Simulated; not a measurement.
# NaAcO2 (NaFeO2 type): how the settings move a single-point run

How sensitive is a single-point run of NaAcO2 (NaFeO2 type) to its settings? A reference run comes first, then two runs with altered input.

Program: an electronic-structure code. Level of theory: reference: DFT PBEsol, scalar-relativistic, plane waves, PAW. These are calculated values, not measurements.

## (1) The starting structure

Symmetry: R-3m, No. 166, trigonal system. The conventional cell has a = 3.785 Å, b = 3.785 Å, c = 16.758 Å, α = 90.00°, β = 90.00°, γ = 120.00°. Na (site symmetry -3m) is surrounded by 6 O at 2.68 Å. Ac (site symmetry -3m) has 6 O at 2.51 Å as nearest neighbours. O (site symmetry 3m) is surrounded by 3 Ac at 2.51 Å and 3 Na at 2.68 Å.

Structure file:

```xyz
4
Lattice="1.8923 1.0925 5.5860 -1.8923 1.0925 5.5860 0.0000 -2.1850 5.5860" Properties=species:S:1:pos:R:3 pbc="T T T"
Na    0.0000    0.0000    8.3790
Ac    0.0000    0.0000    0.0000
O     0.0000    0.0000    4.3523
O     0.0000    0.0000   12.4057
```

## (2) Reference

Contents of input.yaml:

```yaml
crystal:
  lattice:
    - [1.8922675934, 1.0925012044, 5.5860173218]
    - [-1.8922675934, 1.0925012044, 5.5860173218]
    - [0.0, -2.1850024088, 5.5860173218]
  atoms:
    - { symbol: Na, position: [0.5, 0.5, 0.5] }
    - { symbol: Ac, position: [0.0, 0.0, 0.0] }
    - { symbol: O, position: [0.259714396, 0.259714396, 0.259714396] }
    - { symbol: O, position: [0.740285604, 0.740285604, 0.740285604] }
basis:
  ecutwfc: 600
  ecutrho_ratio: 5
kpoints:
  mp_grid: { grid: [8, 8, 8] }
  band_path:
    path:
      - [[0.0, 0.0, 0.0], [0.5, 0.5, 0.5], [0.80783287, 0.19216713, 0.5]]
      - [[0.5, -0.19216713, 0.19216713], [0.5, 0.0, 0.0], [0.0, 0.0, 0.0], [0.34608356, -0.34608356, 0.0]]
      - [[0.65391644, 0.0, 0.34608356], [0.5, 0.0, 0.5], [0.0, 0.0, 0.0]]
    npoints: 14
hamiltonian:
  xc: pbesol
scf:
  occupations: { method: gaussian, width: 0.05 }
  n_extra_bands: 17
output:
  forces: true
  stress: true
  eigenvalues: true
  populations: true
  hubbard: { sites: [{ species: Ac, l: f }] }
  dos: { projected: true, de: 0.02, nscf_kmesh: { grid: [12, 12, 12] } }
  bader: false
  write_density: true
  write_potential: true
  elf: true
  volumetric_format: npy
```

Started as:

```bash
$ dft run input.yaml --threads 4 --pin off --max-ram 4096MiB --backend cpu --events-out ev --progress --plain --runs-dir out
```

From the output:

```text
[...]
Basis set: ecut = 600 eV, 2267 PW (Γ), FFT grids on a1−a2, a2, −a2+a3, exchange–correlation on 72×108×72 points (8 copies of the dense FFT grid, shifted against one another)
[...]
k-points: 65 of 512
[...]
SCF iter   1: F=—  HF=-18463.612325 eV  |F-HF|=—  |Δ(HF+E_count)|=         —  Δρ=1.16e-1  dr2=1.12e1  ethr=3.10e-3  ⟨swp⟩=9.5  Hψ=14388  notcnv=0  defer=157
preconditioner: auto → Resta (q_TF=auto, 2.510 Å⁻¹)  ε∞=3.0  [insulator: Δε(μ)=2.276 eV  Ē_g=14.801 eV  σ=0.050 eV  W_gap=1.00  n_scr=22 (ndim 8)  ℏωp=20.9 eV  f_vac=0.000  D(μ)=0.00/eV (n_scr^D=0)  ε∞_Penn≈3.0]
SCF iter   2: F=—  HF=-18461.178163 eV  |F-HF|=—  |Δ(HF+E_count)|=    2.43e0  Δρ=3.21e-2  dr2=8.73e-1  ethr=3.10e-3  ⟨swp⟩=4.0  Hψ=5130  notcnv=0  defer=709
[...]
SCF iter   7: F=—  HF=-18460.996472 eV  |F-HF|=—  |Δ(HF+E_count)|=   6.37e-6  Δρ=4.89e-5  dr2=2.56e-6  ethr=5.91e-8  ⟨swp⟩=2.0  Hψ=3125  notcnv=0  defer=719
SCF iter   8: F=-18460.996472 eV  HF=-18460.996472 eV  |F-HF|=1.96e-8  |Δ(HF+E_count)|=   1.84e-7  Δρ=8.73e-6  dr2=6.79e-8  ethr=2.38e-10  ⟨swp⟩=16.8  Hψ=22317  notcnv=0
[...]
SCF converged after 8 iterations
Free energy (F): -18460.996472 eV
[...]
E sigma→0 (E₀):  -18460.996472 eV
Fermi energy:    10.179722 eV
[...]
  P = ⅓ Tr σ = 0.0412 GPa (0.412 kbar)
[...]
```

Wall time 16 s (4 threads of Intel Xeon Platinum 8259CL at 2.50GHz (Skylake/Cascade Lake), shared host); peak memory 0.9 GiB.

## (3) Again, with dr2_threshold 1.0e-08

Contents of input.yaml:

```yaml
crystal:
  lattice:
    - [1.892267593375, 1.092501204414, 5.5860173218]
    - [-1.892267593375, 1.092501204414, 5.5860173218]
    - [0.0, -2.185002408828, 5.5860173218]
  atoms:
    - { symbol: Na, position: [0.5, 0.5, 0.5] }
    - { symbol: Ac, position: [0.0, 0.0, 0.0] }
    - { symbol: O, position: [0.259714396, 0.259714396, 0.259714396] }
    - { symbol: O, position: [0.740285604, 0.740285604, 0.740285604] }
basis:
  ecutwfc: 600
  ecutrho_ratio: 5
kpoints:
  mp_grid: { grid: [8, 8, 8] }
hamiltonian:
  xc: pbesol
scf:
  occupations: { method: gaussian, width: 0.05 }
  convergence: { dr2_threshold: 1.0e-08 }
output:
  forces: true
  stress: true
```

Started as:

```bash
$ dft run input.yaml --threads 4 --pin off --max-ram 4096MiB --backend cpu --events-out ev --progress --plain --runs-dir out
```

What it wrote:

```text
Warning: output.stress: scf.convergence.dr2_threshold = 1e-8 eV is looser than the 4e-10 eV advised for a printed stress (1e-10 eV for each atom of the cell: 4). What an SCF threshold leaves in a stress goes as its square root, and in the free energy as the threshold itself, and one threshold admits the most on a small cell: of the crystals measured, under no hybrid functional and no lock of the moments, on runs that ended without the residual-converged pass, on stresses that held no estimate of that error, the worst erred by over 100 MPa in a component at 1e-7 eV an atom and by under 5 at 1e-10. Set scf.convergence.dr2_threshold to 4e-10 eV or tighter. The threshold is an SCF's pass mark: one that does not reach it within its budget of iterations ends unconverged, or closes short of it on a stop that the run arms, and scf.convergence.dr2_threshold's page says what that costs each kind of run
Warning: RAYON_NUM_THREADS=4 ignored (pool sized by the plan → 4); use --threads N
basis.fft_grid_basis auto: the FFT boxes are laid along the combinations [[1, 0, -1], [0, 1, -1], [0, 0, 1]] of the cell's own vectors, 3.785, 3.785 and 5.998 Å long. The dense box has 36×36×54 points. Along the cell's own vectors, as sized, it would have 54×54×54, 2.25 times as many. Of the 12 symmetry operations that the crystal satisfies within crystal.symmetry.tolerance (time reversal apart; of a slab, those that keep its plane) the dense box along the cell's own vectors carries 12, and the one as laid loses 8 of those. basis.fft_grid_basis: typed keeps the cell's own vectors: state it where this run's energies or levels are differenced outside the engine with another run's, or held beside a run that keeps those vectors.
Engine: dft, x86_64-unknown-linux-gnu
Pseudopotentials: kind: paw
Pseudopotential: Na, paw, valence charge 9, recommended cutoff 420 eV (normal), Na.paw
Pseudopotential: Ac, paw, valence charge 21, recommended cutoff 590 eV (normal), Ac.paw
Pseudopotential: O, paw, valence charge 6, recommended cutoff 420 eV (normal), O.paw
Functional definition: PBEsol
  exchange = pbesol_x
  correlation = pbesol_c
Crystal: 4 atoms, lattice volume = 69.288 Å³
Basis set: ecut = 600 eV, 2267 PW (Γ), FFT grids on a1−a3, a2−a3, a3, exchange–correlation on 72×72×108 points (8 copies of the dense FFT grid, shifted against one another)
Bands: 25, of which v1, the nominal top of the filled ones, is band 21 counted from 1 (20 counted from 0)
Symmetry: 12 space group operations
Space group: R-3m (ITA 166), of the structure as read, at distance tolerance 4.1e-5 Å
k-points: 65 of 512
Non-local potential: Na, projectors of the file, l = 0: 3, l = 1: 2, l = 2: 1
Non-local potential: Ac, projectors of the file, l = 0: 3, l = 1: 3, l = 2: 3, l = 3: 3
Non-local potential: O, projectors of the file, l = 0: 2, l = 1: 2, l = 2: 1
PAW form: soft (Blöchl's): semilocal exchange-correlation on the pseudo side does not see the compensation charge
PAW frozen core: Na, regenerated for the run's functional, and the local potential with it (the file was generated under x = pbe(κ = 0.804, μ = 0.2195149727645171), c = pbe(β = 0.06672455060314922))
PAW frozen core: Ac, regenerated for the run's functional, and the local potential with it (the file was generated under x = pbe(κ = 0.804, μ = 0.2195149727645171), c = pbe(β = 0.06672455060314922))
PAW frozen core: O, regenerated for the run's functional, and the local potential with it (the file was generated under x = pbe(κ = 0.804, μ = 0.2195149727645171), c = pbe(β = 0.06672455060314922))
PAW one-centre angular grid: Na, 110 points (default); XC on 64 Gauss nodes
PAW one-centre angular grid: Ac, 590 points (default); XC on 64 Gauss nodes
PAW one-centre angular grid: O, 110 points (default); XC on 64 Gauss nodes
Initial density: superposition of atomic densities (chi_scale 0.1, normalization cell, long waves kept (reshape's long-wave potential 0.01 eV rms))
Initial wavefunctions: pseudopotential atomic-orbital guess
Functional: x = pbesol(κ = 0.804, μ = 0.12345679012345678), c = pbesol(β = 0.046)
SCF iter   1: F=—  HF=-18463.611497 eV  |F-HF|=—  |Δ(HF+E_count)|=         —  Δρ=1.16e-1  dr2=1.12e1  ethr=3.10e-3  ⟨swp⟩=11.3  Hψ=10479  notcnv=0
preconditioner: auto → Resta (q_TF=auto, 2.510 Å⁻¹)  ε∞=4.2  [insulator: Δε(μ)=2.276 eV  Ē_g=11.701 eV  σ=0.050 eV  W_gap=1.00  n_scr=22 (ndim 8)  ℏωp=20.9 eV  f_vac=0.000  D(μ)=0.00/eV (n_scr^D=0)  ε∞_Penn≈4.2]
SCF iter   2: F=—  HF=-18461.514282 eV  |F-HF|=—  |Δ(HF+E_count)|=    2.10e0  Δρ=5.37e-2  dr2=2.20e0  ethr=3.10e-3  ⟨swp⟩=5.0  Hψ=4307  notcnv=0
SCF iter   3: F=—  HF=-18461.086808 eV  |F-HF|=—  |Δ(HF+E_count)|=   4.27e-1  Δρ=1.83e-2  dr2=4.25e-1  ethr=3.10e-3  ⟨swp⟩=2.8  Hψ=2667  notcnv=0
SCF iter   4: F=—  HF=-18460.995073 eV  |F-HF|=—  |Δ(HF+E_count)|=   9.17e-2  Δρ=5.55e-3  dr2=3.47e-2  ethr=1.01e-3  ⟨swp⟩=4.3  Hψ=3186  notcnv=0  defer=1
SCF iter   5: F=—  HF=-18460.995561 eV  |F-HF|=—  |Δ(HF+E_count)|=   4.88e-4  Δρ=1.17e-3  dr2=9.81e-4  ethr=8.27e-5  ⟨swp⟩=3.6  Hψ=2977  notcnv=0  defer=2
SCF iter   6: F=—  HF=-18460.996468 eV  |F-HF|=—  |Δ(HF+E_count)|=   9.07e-4  Δρ=3.21e-4  dr2=5.74e-5  ethr=2.33e-6  ⟨swp⟩=2.1  Hψ=2739  notcnv=0
SCF iter   7: F=—  HF=-18460.996472 eV  |F-HF|=—  |Δ(HF+E_count)|=   3.91e-6  Δρ=7.38e-5  dr2=4.23e-6  ethr=1.37e-7  ⟨swp⟩=2.0  Hψ=2681  notcnv=0
SCF iter   8: F=—  HF=-18460.996472 eV  |F-HF|=—  |Δ(HF+E_count)|=   3.93e-7  Δρ=2.20e-5  dr2=2.99e-7  ethr=1.01e-8  ⟨swp⟩=2.0  Hψ=2673  notcnv=0
SCF iter   9: F=—  HF=-18460.996472 eV  |F-HF|=—  |Δ(HF+E_count)|=   1.00e-7  Δρ=6.37e-6  dr2=4.36e-8  ethr=7.12e-10  ⟨swp⟩=3.0  Hψ=2874  notcnv=0
SCF iter  10: F=-18460.996472 eV  HF=-18460.996472 eV  |F-HF|=1.89e-10  |Δ(HF+E_count)|=   1.29e-9  Δρ=9.27e-7  dr2=5.99e-10  ethr=2.38e-11  ⟨swp⟩=5.1  Hψ=6461  notcnv=0
SCF 1 converged in 10 iterations: F = -18460.996472 eV  dr2 = 5.99e-10
SCF converged after 10 iterations
Free energy (F): -18460.996472 eV
Harris-Foulkes:  -18460.996472 eV  (|F-HF|=1.89e-10)
Internal energy: -18460.996472 eV  (E = F + TS)
E sigma→0 (E₀):  -18460.996472 eV
Fermi energy:    10.179657 eV
--- Per-component energies (eV) ---
  E_band       = -785.957335
  E_kinetic    = 871.345071
  E_local      = -5153.838479  (includes V_loc(G=0)·N_el)
  E_nonlocal   = 847.831080
  E_hartree    = 1830.035441
  E_xc         = -800.970625
  E_vxc        = -464.445173  (∫ρ·V_xc dr)
  E_paw        = -12036.509341  (= ΣΔE_a)
  E_vpaw       = -546.921322  (= ΣTr[D̂ρ^β])
  E_aug_tail   = 0.000986  (compensation charges beyond the density's cutoff)
  E_ewald      = -4019.253683
  E_core_change = 0.363078  (= ΣΔE_core)
  E_smearing   = -0.000000  (= −TS)
  E_closure    = -0.000000  (closes the sum)
  Σ components = -18460.996472   (vs F -18460.996472, Δ=0.00e0)
--- Forces (eV/Å), atoms counted from 1 ---
  atom   1  Na     0.00000000     0.00000000    -0.00000000
  atom   2  Ac    -0.00000000     0.00000000     0.00000000
  atom   3  O      0.00000000     0.00000000    -0.00218773
  atom   4  O      0.00000000    -0.00000000     0.00218773
  max |Σ_I F_I| component: 9.20e-31 eV/Å
--- Stress (GPa, compression-positive) ---
        0.047124      -0.000000       0.000000
       -0.000000       0.047124      -0.000000
        0.000000       0.000000       0.029321
  P = ⅓ Tr σ = 0.0412 GPa (0.412 kbar)
```

Wall time 4 s (4 threads of Intel Xeon Platinum 8259CL at 2.50GHz (Skylake/Cascade Lake), shared host); peak memory 0.67 GiB.

With the changed convergence setting the energy agrees within 0.5 meV/atom.

## (4) Variant: ecutwfc 33.1 Ry

Contents of input.yaml:

```yaml
crystal:
  lattice:
    - [1.892267593375, 1.092501204414, 5.5860173218]
    - [-1.892267593375, 1.092501204414, 5.5860173218]
    - [0.0, -2.185002408828, 5.5860173218]
  atoms:
    - { symbol: Na, position: [0.5, 0.5, 0.5] }
    - { symbol: Ac, position: [0.0, 0.0, 0.0] }
    - { symbol: O, position: [0.259714396, 0.259714396, 0.259714396] }
    - { symbol: O, position: [0.740285604, 0.740285604, 0.740285604] }
basis:
  ecutwfc: "33.1 Ry"
  ecutrho_ratio: 5
kpoints:
  mp_grid: { grid: [8, 8, 8] }
hamiltonian:
  xc: pbesol
scf:
  occupations: { method: gaussian, width: 0.05 }
output:
  forces: true
  stress: true
```

Started as:

```bash
$ dft run input.yaml --threads 4 --pin off --max-ram 4096MiB --backend cpu --events-out ev --progress --plain --runs-dir out
```

What it wrote:

```text
Warning: basis.ecutwfc = 450.3484423711014 eV is below the records' recommended 590 eV, and the density's cutoff is lower with it unless basis.ecutrho_ratio is high enough to keep the records' density cutoff: compare with a run at a higher cutoff
Warning: basis.ecutrho_ratio = 5 (ecutrho = 2251.742211855507 eV) is below the records' recommended 2950 eV
Warning: RAYON_NUM_THREADS=4 ignored (pool sized by the plan → 4); use --threads N
basis.fft_grid_basis auto: the FFT boxes are laid along the combinations [[1, 0, -1], [0, 1, -1], [0, 0, 1]] of the cell's own vectors, 3.785, 3.785 and 5.998 Å long. The dense box has 30×30×48 points. Along the cell's own vectors, as sized, it would have 48×48×48, 2.56 times as many. Of the 12 symmetry operations that the crystal satisfies within crystal.symmetry.tolerance (time reversal apart; of a slab, those that keep its plane) the dense box along the cell's own vectors carries 12, and the one as laid loses 8 of those. basis.fft_grid_basis: typed keeps the cell's own vectors: state it where this run's energies or levels are differenced outside the engine with another run's, or held beside a run that keeps those vectors.
[... 8 set-up lines as earlier in the session ...]
Crystal: 4 atoms, lattice volume = 69.288 Å³
Basis set: ecut = 450.3484423711014 eV, 1519 PW (Γ), FFT grids on a1−a3, a2−a3, a3, exchange–correlation on 60×60×96 points (8 copies of the dense FFT grid, shifted against one another)
Bands: 25, of which v1, the nominal top of the filled ones, is band 21 counted from 1 (20 counted from 0)
[... 2 set-up lines as earlier in the session ...]
k-points: 65 of 512
[... 13 set-up lines as earlier in the session ...]
SCF iter   1: F=—  HF=-18463.601371 eV  |F-HF|=—  |Δ(HF+E_count)|=         —  Δρ=1.16e-1  dr2=1.12e1  ethr=3.10e-3  ⟨swp⟩=11.0  Hψ=10155  notcnv=0
preconditioner: auto → Resta (q_TF=auto, 2.510 Å⁻¹)  ε∞=4.2  [insulator: Δε(μ)=2.276 eV  Ē_g=11.704 eV  σ=0.050 eV  W_gap=1.00  n_scr=22 (ndim 8)  ℏωp=20.9 eV  f_vac=0.001  D(μ)=0.00/eV (n_scr^D=0)  ε∞_Penn≈4.2]
SCF iter   2: F=—  HF=-18461.506348 eV  |F-HF|=—  |Δ(HF+E_count)|=    2.10e0  Δρ=5.37e-2  dr2=2.20e0  ethr=3.10e-3  ⟨swp⟩=4.8  Hψ=4249  notcnv=0
SCF iter   3: F=—  HF=-18461.078972 eV  |F-HF|=—  |Δ(HF+E_count)|=   4.27e-1  Δρ=1.83e-2  dr2=4.26e-1  ethr=3.10e-3  ⟨swp⟩=2.6  Hψ=2648  notcnv=0
SCF iter   4: F=—  HF=-18460.986745 eV  |F-HF|=—  |Δ(HF+E_count)|=   9.22e-2  Δρ=5.54e-3  dr2=3.43e-2  ethr=1.02e-3  ⟨swp⟩=4.1  Hψ=3088  notcnv=0  defer=1
SCF iter   5: F=—  HF=-18460.987294 eV  |F-HF|=—  |Δ(HF+E_count)|=   5.50e-4  Δρ=1.16e-3  dr2=9.74e-4  ethr=8.16e-5  ⟨swp⟩=3.3  Hψ=2914  notcnv=0
SCF iter   6: F=—  HF=-18460.988185 eV  |F-HF|=—  |Δ(HF+E_count)|=   8.90e-4  Δρ=3.23e-4  dr2=5.79e-5  ethr=2.32e-6  ⟨swp⟩=2.0  Hψ=2640  notcnv=0
SCF iter   7: F=—  HF=-18460.988193 eV  |F-HF|=—  |Δ(HF+E_count)|=   7.91e-6  Δρ=7.29e-5  dr2=4.09e-6  ethr=1.38e-7  ⟨swp⟩=2.0  Hψ=2665  notcnv=0
SCF iter   8: F=—  HF=-18460.988195 eV  |F-HF|=—  |Δ(HF+E_count)|=   2.06e-6  Δρ=2.13e-5  dr2=2.91e-7  ethr=9.73e-9  ⟨swp⟩=2.1  Hψ=2741  notcnv=0
SCF iter   9: F=-18460.988195 eV  HF=-18460.988195 eV  |F-HF|=2.01e-8  |Δ(HF+E_count)|=   1.05e-7  Δρ=5.99e-6  dr2=3.86e-8  ethr=2.38e-10  ⟨swp⟩=5.0  Hψ=6215  notcnv=0
SCF 1 converged in 9 iterations: F = -18460.988195 eV  dr2 = 3.86e-8
SCF converged after 9 iterations
Free energy (F): -18460.988195 eV
Harris-Foulkes:  -18460.988195 eV  (|F-HF|=2.01e-8)
Internal energy: -18460.988195 eV  (E = F + TS)
E sigma→0 (E₀):  -18460.988195 eV
Fermi energy:    10.179399 eV
--- Per-component energies (eV) ---
  E_band       = -786.038882
  E_kinetic    = 871.395066
  E_local      = -5154.253512  (includes V_loc(G=0)·N_el)
  E_nonlocal   = 848.100633
  E_hartree    = 1829.953144
  E_xc         = -800.974758
  E_vxc        = -464.447275  (∫ρ·V_xc dr)
  E_paw        = -12036.411275  (= ΣΔE_a)
  E_vpaw       = -546.830808  (= ΣTr[D̂ρ^β])
  E_aug_tail   = 0.093111  (compensation charges beyond the density's cutoff)
  E_ewald      = -4019.253683
  E_core_change = 0.363078  (= ΣΔE_core)
  E_smearing   = -0.000000  (= −TS)
  E_closure    = -0.000000  (closes the sum)
  Σ components = -18460.988195   (vs F -18460.988195, Δ=0.00e0)
--- Forces (eV/Å), atoms counted from 1 ---
  atom   1  Na     0.00000000     0.00000000    -0.00000000
  atom   2  Ac     0.00000000     0.00000000    -0.00000000
  atom   3  O      0.00000000     0.00000000    -0.00305732
  atom   4  O      0.00000000    -0.00000000     0.00305732
  max |Σ_I F_I| component: 9.25e-18 eV/Å
--- Stress (GPa, compression-positive) ---
        0.052322      -0.000000       0.000000
       -0.000000       0.052322      -0.000000
        0.000000       0.000000       0.034013
  P = ⅓ Tr σ = 0.0462 GPa (0.462 kbar)
```

Wall time 2.5 s (4 threads of Intel Xeon Platinum 8259CL at 2.50GHz (Skylake/Cascade Lake), shared host); peak memory 0.57 GiB.

Changing the cutoff moves the energy by +2.1 meV/atom. The lower cutoff gives the higher energy, as a smaller basis usually does. The log warns that the cutoff is under what these potentials recommend, so the shift is basis error.

## (5) Side by side

| run | ending | energy change | pressure (GPa) | gap (eV) | force (eV/Å) | cycles | time |
| --- | --- | --- | --- | --- | --- | --- | --- |
| reference | converged | 0 | 0.0 | 2.83 | 0.00 | 8 | 16 s (other work) |
| 1: dr2_threshold 1.0e-08 | converged | 0.0 meV/atom | 0.0 | 2.83 | 0.00 | 10 | 4 s |
| 2: ecutwfc 33.1 Ry | converged | +2.1 meV/atom | 0.0 | 2.83 | 0.00 | 9 | 2.5 s |

Times don't compare one to one where runs were asked for different outputs or read a saved state (see the inputs); cycles count all SCF loops of a run, searches for a lower state included, where those made up much of it.

Residual by cycle in the longest SCF loop of each run; runs are numbered as in the table. The quantity is the density residual dr2, in eV.

```csv
cycle,reference,run 1,run 2
1,11.2,11.2,11.2
2,0.873,2.2,2.2
3,0.0659,0.425,0.426
4,0.00934,0.0347,0.0343
5,6.8e-4,9.8e-4,9.7e-4
6,2.5e-5,5.7e-5,5.8e-5
7,2.6e-6,4.2e-6,4.1e-6
8,6.8e-8,3.0e-7,2.9e-7
9,-,4.4e-8,3.9e-8
10,-,6.0e-10,-
```

Among the runs that keep the physical model, «ecutwfc 33.1 Ry» moves the energy most (+2.1 meV/atom) and «dr2_threshold 1.0e-08» least (0.0 meV/atom). The gap of the sound run lacks spin-orbit coupling.
